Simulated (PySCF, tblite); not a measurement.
**CH₉FGe₃O: geometry, infrared bands and NMR shifts**

Aim: predict the infrared bands and NMR shifts of CH₉FGe₃O (`C[O][Ge]([F])([GeH3])[GeH3]`).

Programs: tblite 0.8.0 and PySCF 2.14.0, with density-fitted response routines of our own. Each step states its level of theory. These are calculated values for one molecule in the gas phase, unless marked as measured. Atoms are numbered from 0 throughout.

## 1. The molecule as given

15 atoms, charge 0, multiplicity 1; geometry from: force field or distance geometry start.

Bonds of the start (Å): C0–O1 1.39, O1–Ge2 1.81, Ge2–F3 1.75, Ge2–Ge4 2.38, Ge2–Ge5 2.40, C0–H6 1.12, C0–H7 1.12, C0–H8 1.11, Ge4–H9 1.55, Ge4–H10 1.56, Ge4–H11 1.54, Ge5–H12 1.54, Ge5–H13 1.55, Ge5–H14 1.55.

## 2. Optimising the geometry with GFN2-xTB

Job settings and geometry (Å):

```
{"job": {"kind": "relax", "xc": "GFN2-xTB", "basis": "xTB"}, "charge": 0, "multiplicity": 1}
C     -0.706100     2.311500    -0.374100
O      0.407000     1.502200    -0.568900
Ge     0.213600     0.019900     0.459900
F     -0.242500     0.475400     2.088300
Ge     2.268400    -1.184200     0.517700
Ge    -1.491200    -1.389300    -0.484300
H     -1.645600     1.800500    -0.696300
H     -0.787900     2.660100     0.686700
H     -0.597800     3.214700    -1.005500
H      2.092500    -2.457400     1.380700
H      2.660500    -1.589200    -0.934700
H      3.371900    -0.287000     1.121200
H     -1.098500    -1.759600    -1.923900
H     -1.602400    -2.679000     0.366900
H     -2.846200    -0.630500    -0.483000
```

On the command line:

```sh
OMP_NUM_THREADS=1 python probes_run.py task.json out
```

One launch serves the whole session: the jobs run in the order shown.

The program printed:

```text
step      E/eV     max force
  0    -581.53724    1.557
  1    -581.65130    1.066
  2    -581.77648    0.646
  3    -581.80738    0.448
  4    -581.83640    0.399
  5    -581.85717    0.365
  6    -581.88837    0.515
  7    -581.91180    0.425
  8    -581.93124    0.432
  9    -581.94632    0.422
 10    -581.95884    0.308
 11    -581.97061    0.345
 12    -581.97919    0.262
 13    -581.98459    0.246
 14    -581.98872    0.181
 15    -581.99245    0.152
 16    -581.99542    0.136
 17    -581.99737    0.112
 18    -581.99879    0.105
 19    -582.00021    0.093
 20    -582.00182    0.117
 21    -582.00364    0.129
 22    -582.00567    0.126
 23    -582.00791    0.129
 24    -582.01044    0.121
 25    -582.01353    0.171
 26    -582.01760    0.238
 27    -582.02298    0.282
 28    -582.02892    0.257
 29    -582.03355    0.158
 30    -582.03668    0.135
 31    -582.03902    0.134
 32    -582.04113    0.113
 33    -582.04327    0.111
 34    -582.04509    0.115
 35    -582.04681    0.114
 36    -582.04879    0.122
 37    -582.05145    0.130
 38    -582.05467    0.144
 39    -582.05762    0.178
 40    -582.05994    0.185
 41    -582.06216    0.156
 42    -582.06448    0.144
 43    -582.06651    0.132
 44    -582.06812    0.126
 45    -582.06956    0.117
 46    -582.07109    0.120
 47    -582.07316    0.103
 48    -582.07442    0.076
 49    -582.07521    0.064
 50    -582.07572    0.066
 51    -582.07633    0.075
 52    -582.07707    0.080
 53    -582.07794    0.067
 54    -582.07876    0.076
 55    -582.07946    0.065
 56    -582.08009    0.067
 57    -582.08062    0.061
 58    -582.08101    0.048
 59    -582.08128    0.032
 60    -582.08152    0.034
 61    -582.08182    0.046
 62    -582.08225    0.059
 63    -582.08282    0.060
 64    -582.08337    0.047
 65    -582.08373    0.040
 66    -582.08393    0.039
 67    -582.08411    0.035
 68    -582.08436    0.035
 69    -582.08472    0.054
 70    -582.08513    0.065
 71    -582.08543    0.048
 72    -582.08557    0.020
 73    -582.08563    0.021
 74    -582.08568    0.020
 75    -582.08574    0.027
 76    -582.08581    0.026
 77    -582.08586    0.017
 78    -582.08591    0.020
 79    -582.08595    0.019
 80    -582.08600    0.021
 81    -582.08607    0.020
 82    -582.08613    0.020
 83    -582.08618    0.018
 84    -582.08623    0.019
 85    -582.08628    0.019
 86    -582.08636    0.022
 87    -582.08647    0.029
 88    -582.08662    0.029
 89    -582.08681    0.033
 90    -582.08705    0.037
 91    -582.08728    0.030
 92    -582.08746    0.033
 93    -582.08758    0.026
 94    -582.08768    0.024
 95    -582.08783    0.034
 96    -582.08804    0.041
 97    -582.08831    0.047
 98    -582.08857    0.044
 99    -582.08876    0.027
100    -582.08889    0.026
101    -582.08899    0.025
102    -582.08909    0.024
103    -582.08922    0.028
104    -582.08938    0.032
105    -582.08956    0.034
106    -582.08979    0.034
107    -582.09004    0.044
108    -582.09026    0.033
109    -582.09040    0.034
110    -582.09054    0.020
111    -582.09060    0.015
112    -582.09064    0.016
113    -582.09068    0.018
114    -582.09074    0.025
115    -582.09082    0.031
116    -582.09091    0.030
117    -582.09100    0.026
118    -582.09106    0.020
119    -582.09110    0.016
120    -582.09113    0.015
121    -582.09117    0.024
122    -582.09123    0.029
123    -582.09130    0.029
124    -582.09137    0.024
125    -582.09144    0.023
126    -582.09149    0.017
127    -582.09153    0.021
128    -582.09157    0.024
129    -582.09164    0.024
130    -582.09173    0.031
131    -582.09189    0.038
132    -582.09210    0.040
133    -582.09234    0.043
134    -582.09255    0.040
135    -582.09268    0.041
136    -582.09280    0.036
137    -582.09289    0.024
138    -582.09297    0.013
139    -582.09299    0.011
140    -582.09300    0.008
```

Step by step: (not every step is listed)

```
step  energy from step 0 (eV)  largest force (eV/Å)
   0                   0.0000                1.5568
   1                  -0.1141                1.0656
   2                  -0.2392                0.6463
   3                  -0.2701                0.4476
   4                  -0.2992                0.3987
   5                  -0.3199                0.3653
   6                  -0.3511                0.5151
   7                  -0.3746                0.4250
   8                  -0.3940                0.4324
  20                  -0.4646                0.1167
  32                  -0.5039                0.1133
  44                  -0.5309                0.1262
  56                  -0.5429                0.0672
  68                  -0.5471                0.0346
  80                  -0.5488                0.0207
  92                  -0.5502                0.0331
 104                  -0.5521                0.0322
 116                  -0.5537                0.0301
 128                  -0.5543                0.0241
 135                  -0.5554                0.0408
 136                  -0.5556                0.0357
 137                  -0.5557                0.0236
 138                  -0.5557                0.0130
 139                  -0.5557                0.0114
 140                  -0.5558                0.0083
```

Close pairs (by a distance rule), those that changed most:

```
   bond  before (Å)  after (Å)  change (Å)
 Ge2–F3       1.751      1.830      +0.079
Ge4–H10       1.558      1.504      -0.054
Ge5–H14       1.553      1.504      -0.049
Ge4–H11       1.545      1.496      -0.049
Ge5–H13       1.549      1.502      -0.047
Ge2–Ge5       2.405      2.452      +0.047
 Ge4–H9       1.548      1.505      -0.043
Ge2–Ge4       2.382      2.417      +0.035
```

The final coordinates are the input of the step that follows.

## 3. Vibrational analysis with GFN2-xTB

Job settings and geometry (Å):

```
{"job": {"kind": "ir", "xc": "GFN2-xTB", "basis": "xTB"}, "charge": 0, "multiplicity": 1}
C     -0.582094     2.165890    -0.502157
O      0.444118     1.263764    -0.161579
Ge     0.196221    -0.370887     0.496785
F     -0.327352    -0.047725     2.220134
Ge     2.530550    -0.992914     0.586132
Ge    -1.871213    -1.294511    -0.443768
H     -1.346840     1.683261    -1.123834
H     -1.061309     2.567500     0.393203
H     -0.130378     2.983413    -1.066445
H      2.806554    -2.176943     1.472634
H      3.041449    -1.371821    -0.776969
H      3.373560     0.140298     1.080310
H     -1.884628    -1.250888    -1.951418
H     -2.093406    -2.735140    -0.082091
H     -3.099645    -0.555307     0.009805
```

The program printed:

```text
mode    cm-1     km/mol
  1     -19.6      0.01
  2      41.2      0.47
  3      47.0      0.16
  4      57.1      0.07
  5      69.8      0.65
  6      84.1      5.62
  7     101.3      2.53
  8     120.4     18.97
  9     163.5      2.71
 10     203.9     20.36
 11     244.5      9.30
 12     294.3     64.95
 13     369.7     10.08
 14     383.0     27.92
 15     394.5     41.44
 16     398.1     10.40
 17     402.5    149.76
 18     459.3    134.38
 19     704.9   1741.10
 20     768.0    113.89
 21     833.9     63.49
 22     835.3     85.12
 23     841.4    205.28
 24     849.1    153.36
 25    1049.6    140.40
 26    1132.7      3.28
 27    1135.4      5.89
 28    1411.1      0.44
 29    1472.8      2.57
 30    1481.6      3.23
 31    1877.6    148.34
 32    1901.4    160.79
 33    1985.5    298.22
 34    1999.3    610.74
 35    2009.6    490.19
 36    2040.0    482.78
 37    2877.3     49.92
 38    2953.6     26.11
 39    2974.1     31.39
```

The strongest bands and the atoms that carry them (share of the mass-weighted mode):

```
cm⁻¹  km/mol                                  atoms
 705  1741.1  H9 19 %, H10 19 %, H11 16 %, H12 15 %
 841   205.3           H12 43 %, H14 30 %, H13 16 %
 849   153.4           H13 50 %, H14 30 %, H12 18 %
1901   160.8            H9 41 %, H10 40 %, H11 16 %
1986   298.2           H12 44 %, H14 38 %, H13 11 %
1999   610.7                      H10 46 %, H9 45 %
2010   490.2                     H13 66 %, H14 27 %
2040   482.8                               H11 81 %
```

## 4. Nuclear shieldings: PBE0/pcSseg-1

The job, as its differences from that of step 3:

```diff
@@ -1,2 +1,2 @@
-{"job": {"kind": "ir", "xc": "GFN2-xTB", "basis": "xTB"}, "charge": 0, "multiplicity": 1}
+{"job": {"kind": "nmr", "xc": "PBE0", "basis": "pcSseg-1"}, "charge": 0, "multiplicity": 1}
 C     -0.582094     2.165890    -0.502157
```

Level: GIAO PBE0/pcSseg-1 NMR shielding, non-relativistic, gas phase.

The program printed:

```text
coarse grid: 60160 points
cycle   1  E = -6447.6927644918  dE = -1.667e+00  |g| = 1.700e+00  |ddm| = 3.666e+00
cycle   2  E = -6447.0673408412  dE =  6.254e-01  |g| = 2.457e+00  |ddm| = 2.492e+00
cycle   3  E = -6447.9108902423  dE = -8.435e-01  |g| = 4.972e-01  |ddm| = 2.033e+00
cycle   4  E = -6447.9518687618  dE = -4.098e-02  |g| = 1.144e-01  |ddm| = 3.646e-01
cycle   5  E = -6447.9530256660  dE = -1.157e-03  |g| = 4.325e-02  |ddm| = 9.350e-02
cycle   6  E = -6447.9533148974  dE = -2.892e-04  |g| = 1.471e-02  |ddm| = 3.589e-02
cycle   7  E = -6447.9533479397  dE = -3.304e-05  |g| = 2.795e-03  |ddm| = 1.241e-02
cycle   8  E = -6447.9533494881  dE = -1.548e-06  |g| = 5.911e-04  |ddm| = 2.823e-03
final grid: 121488 points
cycle   9  E = -6447.9532771818  dE = -5.179e-08  |g| = 6.424e-04  |ddm| = 1.368e-03
cycle  10  E = -6447.9532771223  dE =  5.947e-08  |g| = 8.349e-04  |ddm| = 1.056e-03
cycle  11  E = -6447.9532772600  dE = -1.377e-07  |g| = 1.655e-04  |ddm| = 6.596e-04
cycle  12  E = -6447.9532772644  dE = -4.390e-09  |g| = 1.350e-05  |ddm| = 1.013e-04
cycle  13  E = -6447.9532772645  dE = -3.820e-11  |g| = 6.455e-06  |ddm| = 1.257e-05
converged SCF energy = -6447.9532772645

GIAO shielding tensors (ppm)
atom      isotropic    diamagn.    paramagn.     s11        s22        s33       span
  0 C      127.439     244.249    -116.810     96.251    103.327    182.738     86.487
  1 O      244.771     405.187    -160.416    116.740    286.238    331.334    214.594
  2 Ge    1166.462    2755.798   -1589.335   1087.011   1138.484   1273.893    186.882
  3 F      307.502     478.564    -171.062    210.804    328.589    383.113    172.309
  4 Ge    1642.852    2755.209   -1112.357   1591.730   1632.577   1704.250    112.520
  5 Ge    1669.363    2756.708   -1087.345   1616.934   1675.964   1715.191     98.258
  6 H       27.962      30.772      -2.810     22.763     27.429     33.695     10.932
  7 H       27.514      29.574      -2.060     23.246     24.615     34.682     11.436
  8 H       27.508      28.677      -1.169     22.911     24.895     34.718     11.807
  9 H       28.134      28.183      -0.048     21.167     22.797     40.439     19.272
 10 H       28.200      28.659      -0.459     21.362     23.200     40.037     18.674
 11 H       27.921      28.508      -0.588     20.813     23.049     39.900     19.088
 12 H       28.004      29.293      -1.289     21.229     22.779     40.004     18.776
 13 H       28.204      28.733      -0.529     21.540     22.848     40.224     18.684
 14 H       27.709      29.147      -1.438     20.889     22.691     39.546     18.657
```

It took 3.4 min on 1 thread of Intel Xeon at 2.50GHz, shared host; peak memory 1.1 GiB.

Shifts follow as δ = σ(reference) − σ, with reference shieldings (ppm) from runs at the same level and on the same kind of geometry: ¹H TMS 31.72, ¹³C TMS 186.9, ¹⁹F CFCl3 170.9, ¹⁷O H2O 336.1, ⁷³Ge GeMe4 1331. The references are single molecules in the gas phase, so shifts against H2O, NH3, PH3, H3PO4 or CFCl3 are not on the usual liquid scales and can be off by tens of ppm. Atoms listed in one row are averaged.

```
                      atoms                              environment  σ (ppm)  δ (ppm)
                         C0                methyl carbon bonded to O    127.4     59.5
                 H6, H7, H8  hydrogen on a methyl carbon bonded to O    27.66     4.06
H9, H10, H11, H12, H13, H14     hydrogen on a germanium bonded to Ge    28.03     3.69
                         O1                   oxygen bonded to C, Ge    244.8     91.3
                        Ge2           germanium bonded to F, 2 Ge, O     1166      164
                   Ge4, Ge5              germanium bonded to Ge, 3 H     1656     -325
                         F3                    fluorine bonded to Ge    307.5   -136.6
```

The run also stored atomic charges by several schemes (e):

```
   atoms  Mulliken    IAO  Hirshfeld  ESP fit
      C0     -0.01  -0.20      -0.04    -0.12
      O1     -0.73  -0.60      -0.25    -0.37
     Ge2      0.89   0.88       0.37     0.51
      F3     -0.51  -0.54      -0.29    -0.34
Ge4, Ge5     -0.04   0.21       0.23     0.04
```

Mayer bond orders: C0–O1 0.91, O1–Ge2 0.82, Ge2–F3 0.76, Ge2–Ge4 0.87, Ge2–Ge5 0.85.

Orbitals, density, ELF and potential are computed afterwards from the orbital file.

Frontier orbitals at PBE0/pcSseg-1, with the share of their density that lies nearest to each atom:

```
orbital  energy (eV)                                                       lies on
   HOMO        -7.97                    O1 32 %; Ge2, Ge5 about 15 % each; Ge4 7 %
   LUMO        -1.20  Ge2 29 %; Ge4, Ge5 about 15 % each; H11, H14 about 12 % each
```

ELF in a plane through or near 7 of the atoms.

Ten even steps from ' ' (0.00) to '@' (1.00):
```
                                                        
                                                        
                                                        
                                ..                      
                              ::++==..                  
            ....        ....  --****--                  
        **@@@@@@%%    ::##%%++==----++..                
      ::@@@@@@@@@@..  ::##%%**##::==##--..              
      ..##@@@@@@##--....==####++::++####::              
        ::==::::--::##--....--::    ..                  
      ..++**::++**::%%..**##..++==::........            
      **@@@@@@++::++##==....**##--::++@@@@%%::          
      ##@@@@@@@@==::--====**##::++++::@@@@@@++          
      ::%%@@@@**..      ..--==..++**::%%%%##::          
                          ..%%@@%%##==::..              
                          ==@@@@@@@@%%                  
                          --@@@@@@@@##                  
                            --##%%**..                  
                                                        
                                                        
```
The map spans 12.5 Å across and 11.8 Å up, centred on the molecule. Atoms in the plane (x, y in Å): C0 (1.4, 1.9), O1 (0.0, 1.3), Ge2 (-0.4, -0.3), Ge4 (-2.8, -0.1), Ge5 (1.4, -1.8), H11 (-3.3, 1.2), H13 (1.1, -3.3).

On the surface of density 0.002 e/bohr³ the electrostatic potential runs from -1.57 V near F3 to 1.43 V near Ge2.

## 5. Summary of results

| quantity | value |
| --- | --- |
| strongest single infrared mode (GFN2-xTB) | 705 cm⁻¹, 1741 km/mol |
| zero-point energy (GFN2-xTB) | 52.8 kcal/mol |
| ¹³C shifts against TMS (PBE0/pcSseg-1) | 59.5 ppm |
| ¹H shifts against TMS (PBE0/pcSseg-1, means over atoms taken as alike) | 4.06, 3.69 ppm |
| ¹⁷O shifts against H2O (PBE0/pcSseg-1) | 91.3 ppm |
| ⁷³Ge shifts against GeMe4 (PBE0/pcSseg-1, means over atoms taken as alike) | 164, -325 ppm |
| ¹⁹F shifts against CFCl3 (PBE0/pcSseg-1) | -136.6 ppm |
| surface potential, least and greatest | -1.57 V and 1.43 V |

What this shows: Relaxing lowered the energy by 0.556 eV in 140 steps; the close pair that moved most is Ge2–F3, from 1.751 to 1.830 Å. The lowest mode is slightly imaginary (20i cm⁻¹), a soft motion within the noise of the Hessian, so the minimum is not strictly shown. The strongest single mode, at 705 cm⁻¹, is spread over several atoms, H9, H10, H11, H12 among them. GFN2-xTB is a fitted tight-binding method: band positions and strengths are rough. Its intensities can rank the bands wrongly. The most deshielded hydrogen is H6, H7, H8 (mean) (hydrogen on a methyl carbon bonded to O), at 4.06 ppm: its carbon carries O, hence the downfield position. At PBE0/pcSseg-1: The widest tensor belongs to O1: span 215 ppm, with a paramagnetic part of -160 ppm. At PBE0/pcSseg-1, counted by nearest atom on the grid, the HOMO lies on O1 32 %; Ge2, Ge5 about 15 % each, the LUMO on Ge2 29 %; Ge4, Ge5 about 15 % each. Spin-orbit coupling is left out, which matters for shieldings and couplings at and beside the heavy atoms.
